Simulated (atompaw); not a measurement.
# A PAW (atompaw) potential for copper, from input to tests

Do these settings give a usable potential? It is generated, then checked for scattering, ghosts and hardness.

Method: atompaw 4.2.0.5, PBEsol, scalar-relativistic.

## 1. The atom and the settings

The settings as typed:

```json
{
 "element": "copper (Cu, Z = 29)",
 "type": "PAW",
 "frozen core": "[Ne]",
 "valence charge": "19",
 "reference configuration": "3s2 3p6 3d10 4s1 4p0",
 "partial waves": "3s (bound): rc 1.25 bohr; 4s (bound): rc 1.30 bohr; 3p (bound): rc 1.10 bohr; 4p (bound, empty): rc 1.20 bohr; 3d (bound): rc 1.30 bohr; 3d channel at 0.15 Ry: rc 1.30 bohr",
 "local potential": "ultrasoft scheme with l = 3 at -0.5 Ry, radius 1.30 bohr",
 "core correction": "smooth core density matched at 0.90 bohr",
 "augmentation charge": "sinc compensation charge, radius 1.05 bohr; PAW radius 1.30 bohr; waves and projectors: custom polynom2 7 10 vanderbiltortho"
}
```

An earlier all-electron run gives the scale for the radii.

All-electron outer shells of the reference configuration (PBEsol, scalar-relativistic, ld1.x):

| shell | level (eV) | outermost node (bohr) | outermost maximum (bohr) |
| --- | --- | --- | --- |
| 2s | -1061.45 | 0.07 | 0.20 |
| 2p | -916.42 | – | 0.16 |
| 3s | -114.40 | 0.29 | 0.61 |
| 3p | -72.00 | 0.26 | 0.62 |
| 3d | -5.06 | – | 0.60 |
| 4s | -4.61 | 0.89 | 2.27 |
| 4p | -0.64 | 0.98 | 3.56 |

## 2. The generation run

Input file Cu.input:

```
Cu 29
GGA-PBESOL scalarrelativistic loggrid 1500 logderivrange -10 5 376
4 4 3 0 0 0
4 0 1
4 1 0
0 0 0
c
c
v
v
c
v
v
v
2
1.30 1.05 1.30 0.90
n
n
y
0.15
n
custom polynom2 7 10 vanderbiltortho sinc
3 -0.5 ultrasoft
1.25
1.30
1.10
1.20
1.30
1.30
PWSCFOUT
UPFDX 0.0125d0 UPFXMIN -7.d0 UPFZMESH 29.d0
END
```

On the command line:

```bash
atompaw < Cu.input > Cu.log
```

Output in the file Cu (summary file):

```text
 Completed calculations for Cu (AE)

 Exchange-correlation type: GGA, Perdew-Burke-Ernzerhof modified (PBEsol)

 Radial integration grid is logarithmic 
 r0 =   2.8831811E-04 h =   8.3612251E-03   n =      1500 rmax =   8.0000000E+01

 Scalar relativistic calculation

 AEatom converged in  38 iterations
   nz     =  29.00
   delta  =       1.221708528794E-16

 All Electron Orbital energies:         
  n  l      occupancy      energy
  1  0      2.0000000E+00 -6.4994694E+02
  2  0      2.0000000E+00 -7.8015014E+01
  3  0      2.0000000E+00 -8.4085999E+00
  4  0      1.0000000E+00 -3.3873043E-01
  2  1      6.0000000E+00 -6.7355992E+01
  3  1      6.0000000E+00 -5.2918638E+00
  4  1      0.0000000E+00 -4.6764102E-02
  3  2      1.0000000E+01 -3.7190131E-01

 Total energy
   Total                    :    -3306.98088775120368

 ---
 Completed calculations for Cu (SC)

 Exchange-correlation type: GGA, Perdew-Burke-Ernzerhof modified (PBEsol)

 Radial integration grid is logarithmic 
 r0 =   2.8831811E-04 h =   8.3612251E-03   n =      1500 rmax =   8.0000000E+01

 Scalar relativistic calculation

 SCatom converged in   3 iterations
   nz     =  29.00
   delta  =       5.785997827882E-18

 Valence Electron Orbital energies:         
  n  l      occupancy      energy
   3  0      2.0000000E+00 -8.4085999E+00
   4  0      1.0000000E+00 -3.3873043E-01
   3  1      6.0000000E+00 -5.2918638E+00
   4  1      0.0000000E+00 -4.6764102E-02
   3  2      1.0000000E+01 -3.7190131E-01

 Total energy
   Total                    :    -3306.98088776197164
   Valence                  :     -483.86916873740506

 PAW parameters: 
       lmax =            2
         rc =    1.3074608937573604     
        irc =         1008
   rc_shape =    1.0519458140030271     
    rc_vloc =    1.3074608937573604     
    rc_core =   0.90492341555526423     
   Vloc: Non norm-conserving form with l= 3;e=  -5.0000E-01
   Projector type: improved polynomial pseudization + Vanderbilt ortho.
   Sinc^2 compensation charge shape zeroed at   1.0519E+00

 Number of basis functions     6
 No.   n  nodes  l      Energy         Cp coeff         Occ
  1    3    2    0   -0.8408600E+01  0.1009450E+01  0.2000000E+01
  2    4    3    0   -0.3387304E+00 -0.3978015E+01  0.1000000E+01
  3    3    1    1   -0.5291864E+01 -0.3557455E+01  0.6000000E+01
  4    4    2    1   -0.4676410E-01  0.1081264E+04  0.0000000E+00
  5    3    0    2   -0.3719013E+00 -0.1794995E+03  0.1000000E+02
  6  999    1    2    0.1500000E+00 -0.3714961E+02  0.0000000E+00

 Eigenvalues of overlap operator (in the basis of projectors):
    1        1.19223262E+00
    2        1.59567609E+00
    3        2.37827081E+00
    4        1.91050074E+02
    5        6.54926986E+04
    6        1.35950702E+09

 Orbital leakage outside PAW augmentation regions
   orb  is_core?  %out_of_sphere
   1 0    T           0.00
   2 0    T           0.00
   3 0    F           3.09
   4 0    F          95.72
   2 1    T           0.00
   3 1    F           5.53
   4 1    F          99.12
   3 2    F          24.97

 Summary of PAW energies
   Total valence energy     :   -483.87114156090490
   Smooth energy            :     91.16805726893247
   One center               :   -575.03919882983735
   Smooth kinetic           :     49.64322225535321
   Vloc energy              :      1.69155844457848
   Smooth exch-corr         :    -11.29545172426097
   One-center xc            :   -121.00368788565729
```


Partial waves on a coarse radial grid (AE all-electron, PS pseudo):

```tsv
r (bohr)	3s AE	3s PS
0.050	0.2301	0.1219
0.100	-0.3987	0.2415
0.150	-0.6978	0.3566
0.200	-0.6116	0.4654
0.250	-0.2985	0.5661
0.300	0.0948	0.6574
0.350	0.4747	0.7383
0.400	0.7932	0.8079
0.450	1.0330	0.8654
0.500	1.1941	0.9106
0.550	1.2859	0.9429
0.600	1.3211	0.9622
0.650	1.3128	0.9687
0.700	1.2729	0.9627
0.750	1.2113	0.9454
0.800	1.1360	0.9180
0.850	1.0531	0.8823
0.900	0.9673	0.8401
0.950	0.8816	0.7932
1.000	0.7986	0.7426
1.050	0.7195	0.6887
1.100	0.6455	0.6321
1.150	0.5768	0.5731
1.200	0.5139	0.5135
1.250	0.4565	0.4565
1.300	0.4046	0.4046
```

## 3. Logarithmic derivatives

Taken from the files of the generation run. The phase is arctan(r·u′/u) with u = r·R, unwrapped, with energies in Ry. A pole is an energy at which the radial function vanishes at the test radius. The pseudo phase is shifted by a multiple of π to meet the all-electron one at the reference energy. Levels narrower than the energy grid can be missing from the poles. The last column is the largest difference on the grid between −1 and +1 Ry.

```tsv
channel	radius (bohr)	reference (Ry)	poles AE	poles PS	window around the reference with phases within 0.05 rad (Ry)	largest difference near zero (rad)
s	1.31	-0.34	-7.54	-7.54	below 4.1	0.000
p	1.31	-0.05	-4.17	-4.17	below 3.4	0.000
d	1.31	-0.37	1.29	1.30	the whole range	0.000
```

Phases (rad) along the scan:

```tsv
E (Ry)	s AE	s PS	d AE	d PS
-10.00	0.988	0.983	1.331	1.335
-9.52	0.700	0.693	1.325	1.329
-9.04	-0.204	-0.209	1.318	1.322
-8.56	-1.136	-1.137	1.311	1.315
-8.08	-1.437	-1.437	1.303	1.307
-7.60	-1.560	-1.561	1.294	1.298
-7.12	-1.629	-1.629	1.284	1.287
-6.64	-1.673	-1.674	1.273	1.276
-6.16	-1.706	-1.707	1.260	1.263
-5.68	-1.732	-1.733	1.246	1.248
-5.20	-1.754	-1.755	1.228	1.230
-4.72	-1.774	-1.775	1.207	1.210
-4.24	-1.792	-1.793	1.182	1.184
-3.76	-1.811	-1.811	1.150	1.151
-3.28	-1.829	-1.829	1.107	1.109
-2.80	-1.847	-1.848	1.048	1.049
-2.32	-1.867	-1.867	0.958	0.959
-1.84	-1.887	-1.888	0.808	0.809
-1.36	-1.910	-1.910	0.520	0.520
-0.88	-1.935	-1.935	-0.065	-0.066
-0.40	-1.963	-1.963	-0.787	-0.787
0.08	-1.995	-1.995	-1.203	-1.203
0.56	-2.032	-2.032	-1.409	-1.409
1.04	-2.075	-2.076	-1.526	-1.526
1.52	-2.128	-2.129	-1.604	-1.604
2.00	-2.191	-2.195	-1.661	-1.661
2.48	-2.270	-2.277	-1.708	-1.706
2.96	-2.370	-2.383	-1.748	-1.745
3.44	-2.497	-2.521	-1.785	-1.781
3.92	-2.660	-2.701	-1.821	-1.815
4.40	-2.863	-2.928	-1.858	-1.849
4.88	-3.102	-3.193	-1.898	-1.884
```

## 4. Plane-wave convergence, by spherical Bessel functions

This step uses the generator's waves and projectors in a separate script. Basis: spherical Bessel functions vanishing at 20 bohr, q² up to the cutoff; potential fixed at the reference.

All-electron valence levels (Ry): 3s -8.4086, 4s -0.3387, 3p -5.2919, 4p -0.0468, 3d -0.3719. The lowest levels of each channel (Ry) by cutoff; the last column sums, over occupied levels, occupation times the distance from the level at 400 Ry. A positive value at high cutoff is not a bound level.

```tsv
cutoff (Ry)	s #1	s #2	p #1	p #2	d #1	f #1	Σ f·Δε (mRy)
8	-7.1867	-0.2625	-0.1195	0.0389	0.0643	0.1124	37874.0
25	-8.4055	-0.3385	-3.0394	-0.0442	-0.3256	0.1124	13942.1
50	-8.4073	-0.3386	-5.1329	-0.0463	-0.3505	0.1124	1128.8
100	-8.4077	-0.3387	-5.2094	-0.0464	-0.3568	0.1124	605.7
180	-8.4082	-0.3387	-5.2337	-0.0465	-0.3598	0.1124	428.2
400	-8.4085	-0.3387	-5.2873	-0.0466	-0.3704	0.1124	0.0
```

The sum stays within 10 mRy only somewhere over 300 Ry and within 1 mRy only somewhere over 300 Ry. The sum leaves out empty levels, which can need more. Ghost test: no level below the all-electron spectrum of its channel (s, p, d, f tested).

## 5. What came out

| quantity | value |
| --- | --- |
| cutoffs for 10 and 1 mRy, occupied levels | over 300 Ry and over 300 Ry |
| bound ghosts | none found |
| largest phase difference near zero energy, channels read | 0.000 rad |
| lowest eigenvalue of the overlap (Bessel basis) | 0.762 (p) |
| share of valence orbitals outside the PAW sphere | 3s 3 %, 4s 96 %, 3p 6 %, 4p 99 %, 3d 25 % |
| UPF file | written |

**Reading.** By its cutoff, over 300 Ry for the looser tolerance, it is very hard. It is free of bound ghosts as far as tested. Near zero energy the phases of the channels with partial waves agree within 0.001 rad. These are tests on the free atom; a crystal test is still owed.

A run of the atompaw calculation behind this took 4.7 s (wall time) on one thread of Intel Xeon 6975P-C. The machine was shared, so the time is rough.
